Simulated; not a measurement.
# wB97X/def2-TZVPPD run of BH3 (SMILES B)

Aim: the electronic atomisation energy of BH3 at wB97X/def2-TZVPPD, from 3 runs. 

Program for the calculation: unnamed code.

32 further runs of the same task are left out: 32 set aside as unsound or not needed.

**1. Starting point**

The species is BH3 (4 atoms), meant as a singlet with charge 0. SMILES: `B`. The shape is that of a PBE0-D4/def2-TZVP optimisation.

Bond lengths: B1–H2 1.193 Å, B1–H3 1.193 Å, B1–H4 1.193 Å. Angles: H2–B1–H3 120.0°, H2–B1–H4 120.0°, H3–B1–H4 120.0°.

**2. The energy at wB97X/def2-TZVPPD**

input.yaml reads:

```yaml
crystal:
  periodic: [false, false, false]
  atoms:
    - {symbol: B, position_ang: [0.013900, -0.015100, -0.005100]}
    - {symbol: H, position_ang: [0.982200, 0.381700, 0.568800]}
    - {symbol: H, position_ang: [-0.276200, -1.171800, 0.043000]}
    - {symbol: H, position_ang: [-0.664400, 0.744900, -0.626900]}
basis:
  gaussian:
    orbitals: def2-TZVPPD.json
output: {orbitals: {seedname: orbitals}}
hamiltonian:
  xc: {name: wB97X}
accuracy: high
```

The basis set def2-TZVPPD is read from a file made from the Basis Set Exchange's data (not shown).

The run is started by

```
$ dft run input.yaml --threads 1 --pin off --max-ram 3480MiB --events-out events.jsonl --progress --plain --runs-dir runs
```

What it wrote:

```text
Warning: RAYON_NUM_THREADS=1 ignored (pool sized by the plan → 1); use --threads N
Functional definition: wB97X
  name "wB97X"
  parameter omega = 0.3/bohr
  parameter cx = 0.157706
  parameter cx1 = 0.726479
  parameter cx2 = 1.04760
  parameter cx3 = -5.70635
  parameter cx4 = 13.2794
  parameter css1 = -4.33879
  parameter css2 = 18.2308
  parameter css3 = -31.7430
  parameter css4 = 17.2901
  parameter cos1 = 2.37031
  parameter cos2 = -11.3995
  parameter cos3 = 6.58405
  parameter cos4 = -3.78132
  exchange = spin_sum(e_x_unif_sr(omega)*poly(b97_u_x, 1 - cx, cx1, cx2, cx3, cx4)) + cx*exact_x_sr(omega)
      + exact_x_lr(omega)
  correlation = spin_sum(e_c_pw_same_spin*poly(b97_u_same, 1, css1, css2, css3, css4))
      + integral(e_c_pw_opposite_spin*poly(b97_u_opposite, 1, cos1, cos2, cos3, cos4))
1349 factors; integrals over basis functions are off by at most 2.9e-9 eV
294 factors; integrals over basis functions are off by at most 1.6e-9 eV
mean field evaluation 1: about -723.7671 eV, gradient 8.2e0 eV
mean field evaluation 2: about -723.9733 eV, gradient 1.9e0 eV
mean field evaluation 4: about -723.9857 eV, gradient 5.5e-1 eV
mean field evaluation 8: about -723.9836 eV, gradient 6.7e-3 eV
mean field evaluation 16: about -723.9836 eV, gradient 2.6e-7 eV
mean field -723.98360322 eV, -26.6059066846 hartree, gradient 3.0e-8 eV, S^2 0.000000; 0 other end points of the search recorded, 0 dependent functions left out
reference -723.98360006 eV, -26.6059065684 hartree; 4, 4 occupied and 84, 84 virtual orbitals, 1349 factors
Total energy: -723.98360006 eV, -26.6059065684 hartree
```

Run time: 6.6 s. Hardware: 1 thread of Arm Neoverse V2, shared host; peak memory 0.24 GiB.

**3. The B atom at the same level**

run.yaml reads:

```yaml
crystal:
  periodic: [false, false, false]
  atoms:
    - {symbol: B, position_ang: [0.000000, 0.000000, 0.000000]}
basis:
  gaussian: {orbitals: def2-TZVPPD.json}
magnetization: {spin_polarized: true, initial_magnetization: 1}
hamiltonian: {xc: {name: wB97X}}
accuracy: high
```

The basis set def2-TZVPPD is read from a file made from the Basis Set Exchange's data (not shown).

Run the same way, it converges to -24.65161 Eh (log not shown).

**4. The H atom at the same level**

molecule.yaml reads:

```yaml
crystal:
  periodic: [false, false, false]
  atoms:
    - {symbol: H, position_ang: [0.000000, 0.000000, 0.000000]}
basis:
  gaussian:
    orbitals: def2-TZVPPD.json
magnetization:
  spin_polarized: true
  initial_magnetization: 1
hamiltonian:
  xc: {name: wB97X}
accuracy: high
```

The basis set def2-TZVPPD is read from a file made from the Basis Set Exchange's data (not shown).

Run the same way, it converges to -0.50139 Eh (log not shown).

**5. Results**

At wB97X/def2-TZVPPD:

| quantity | value |
| --- | --- |
| molecule: total energy | -26.60591 Eh |
| molecule: HOMO energy | -12.51 eV |
| molecule: LUMO energy | 0.39 eV |
| molecule: HOMO–LUMO gap | 12.90 eV |
| B atom: total energy | -24.65161 Eh |
| B atom: ⟨S²⟩ | 0.754 |
| H atom: total energy | -0.50139 Eh |
| H atom: ⟨S²⟩ | 0.750 |
| electronic atomisation energy | 12.248 eV |

**Reading.** Taking the molecule apart into free atoms costs 12.25 eV (282 kcal/mol), before zero-point energy and without spin-orbit coupling.
